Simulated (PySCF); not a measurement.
# NaAt−: from the state search to spectroscopic constants

An exercise on one series of results from a longer session: the logs are not shown, and one member is left open.

Computed with PySCF 2.14.0. Level: Na def2-SVPD, At def2-SVPD with ECP60, scalar-relativistic core potentials.

3 further runs of the same task are left out: 1 that didn't finish, 2 set aside as unsound or not needed.

Set-up of the first run:

A driver script around PySCF takes these settings:

| Property | Result |
| --- | --- |
| atoms | Na, At |
| charge | -1 |
| basis | Na def2-SVPD, At def2-SVPD with ECP60 |
| Hamiltonian | scalar-relativistic core potentials |
| basis functions | 53 |
| electrons treated | 37 |
| masses in u | 22.9898, 209.9871 |
| levels | PBE0, PBE, r²SCAN, B3LYP, MN15, ωB97X, HF, MP2, SCS-MP2 |
| grid | 80 radial by 434 angular points |
| occupations | held fixed by the projection of orbital angular momentum |
| dissociation limit | Na + At−, each in its ground configuration |
| starting distance in angstrom | 3.100 |
| values of 2S to try | 1, 3 |

Run with:

```bash
OMP_NUM_THREADS=1 python dia.py task.json out
```

Among the steps run: Set-up; PBE0 along the bond; PBE; r²SCAN (meta-GGA); B3LYP (global hybrid GGA); MN15; ωB97X; UHF (mean field).

One of the session's tables, all rows but one given; the rest of the session is left out.

| level | Re (Å) | ωe (cm⁻¹) | De (eV) |
| --- | --- | --- | --- |
| UHF | 3.106 | 147.1 | 0.79 |
| UHF-MP2 | 3.104 | 150.2 | 0.86 |
| UHF-SCS-MP2 | 3.107 | 149.4 | 0.85 |
| PBE | 3.078 | 147.0 | 0.83 |
| r²SCAN | 3.057 | 153.4 | 0.88 |
| B3LYP | ? | ? | ? |
| PBE0 | 3.057 | 151.5 | 0.85 |
| MN15 | 3.108 | 135.7 | 0.70 |
| ωB97X | 3.070 | 150.6 | 0.84 |

Estimate the missing values for B3LYP.

The run gave: Re (Å): 3.089; ωe (cm⁻¹): 144.0; De (eV): 0.74. In the column «Re (Å)» it lies between PBE (3.078) and UHF-MP2 (3.104).

De is counted to Na + At− in their ground configurations.
